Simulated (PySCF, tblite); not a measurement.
**C5H14ClGeN: geometry, infrared bands and NMR shifts**

Aim: predict the infrared bands and NMR shifts of C5H14ClGeN (`CC(C)[N](C)[Ge@H]([CH3])[Cl]`).

The runs use tblite 0.8.0 and PySCF 2.14.0, with density-fitted response routines of our own; the level of theory stands in each step. All values are computed, except where a source is named. Atoms count from 0, in the outputs and in this text.

## Step 1: Starting geometry

22 atoms, charge 0, multiplicity 1; geometry from: force field or distance geometry start.

Bonds of the start (Å): C0–C1 1.50, C1–C2 1.54, C1–N3 1.45, N3–C4 1.47, N3–Ge5 1.89, Ge5–C6 1.95, Ge5–Cl7 2.19, C0–H8 1.11, C0–H9 1.12, C0–H10 1.13, C1–H11 1.10, C2–H12 1.12, C2–H13 1.11, C2–H14 1.09, C4–H15 1.10, C4–H16 1.10, C4–H17 1.10, Ge5–H18 1.54, C6–H19 1.13, C6–H20 1.10, C6–H21 1.12.

## Step 2: Optimising the geometry with GFN2-xTB

The job: settings as JSON, then the geometry in Å.

```
{"job": {"kind": "relax", "xc": "GFN2-xTB", "basis": "xTB"}, "charge": 0, "multiplicity": 1}
C     -1.769900     1.417900    -0.106200
C     -1.326800     0.082300    -0.624100
C     -1.707700    -0.951900     0.456400
N      0.114500     0.080000    -0.822700
C      0.585800    -1.222600    -1.301500
Ge     1.015200     0.280800     0.824600
C      2.828700     0.930000     0.506900
Cl     1.254200    -1.752400     1.590000
H     -0.966200     2.037000     0.331800
H     -2.630200     1.293500     0.605600
H     -2.206500     1.948300    -1.006400
H     -1.819500    -0.213900    -1.563500
H     -2.820500    -1.101000     0.482600
H     -1.398400    -0.583700     1.454000
H     -1.239700    -1.915600     0.256200
H      1.321700    -0.972200    -2.086300
H      1.132200    -1.748700    -0.509400
H     -0.215200    -1.873200    -1.671500
H      0.242800     1.168400     1.819000
H      3.459900     0.098900     0.083100
H      2.833500     1.776100    -0.189000
H      3.301700     1.241200     1.469400
```

The run is started by

```console
$ OMP_NUM_THREADS=1 python probes_run.py task.json out
```

The driver reads the jobs from task.json and runs them one after another.

**Question.** This job is followed by: GFN2-xTB harmonic vibrations, gas phase; GIAO PBE0/pcSseg-1 NMR shielding, non-relativistic, gas phase. Predict these results of the whole session: strongest single infrared mode (GFN2-xTB); zero-point energy (GFN2-xTB); 13C shifts against TMS (PBE0/pcSseg-1); 1H shifts against TMS (PBE0/pcSseg-1, means over atoms taken as alike); 15N shifts against NH3 (PBE0/pcSseg-1); 73Ge shifts against GeMe4 (PBE0/pcSseg-1); 35Cl shifts against HCl (PBE0/pcSseg-1); surface potential, least and greatest.

**Answer**, as computed:

```
                                                              quantity                                   value
                             strongest single infrared mode (GFN2-xTB)                   1864 cm⁻¹, 339 km/mol
                                          zero-point energy (GFN2-xTB)                          112.7 kcal/mol
                                13C shifts against TMS (PBE0/pcSseg-1)         59.0, 40.2, 27.5, 24.8, 4.9 ppm
1H shifts against TMS (PBE0/pcSseg-1, means over atoms taken as alike)  5.95, 2.78, 2.66, 1.28, 1.21, 0.70 ppm
                                15N shifts against NH3 (PBE0/pcSseg-1)                                76.8 ppm
                             73Ge shifts against GeMe4 (PBE0/pcSseg-1)                                  29 ppm
                               35Cl shifts against HCl (PBE0/pcSseg-1)                                   7 ppm
                                 surface potential, least and greatest                      -0.81 V and 0.83 V
```

In words: The optimisation took 173 steps and gained 1.169 eV; among the close pairs (by a distance rule), N3–Ge5 changed most, from 1.888 to 1.838 Å. All 60 modes are real, so the xTB geometry is a minimum. The strongest single mode, at 1864 cm⁻¹, moves mainly H18. Unscaled tight-binding wavenumbers are off by several per cent, some by more. Its intensities can rank the bands wrongly. C1 (sp3 CH bonded to N) lies farthest downfield among carbon, at 59.0 ppm; deshielded by the electronegative neighbour. At PBE0/pcSseg-1: Shielding is most anisotropic at Ge5 (span 228 ppm, paramagnetic term -1457 ppm). Spin-orbit coupling is left out, which matters for shieldings and couplings at and beside the heavy atoms.

Wall times with 22 atoms in the input: PBE0/pcSseg-1 NMR shielding in PySCF, 2.2 min, on one thread of Intel Xeon at 2.7 GHz. The hosts were shared with other jobs, which can slow a run.
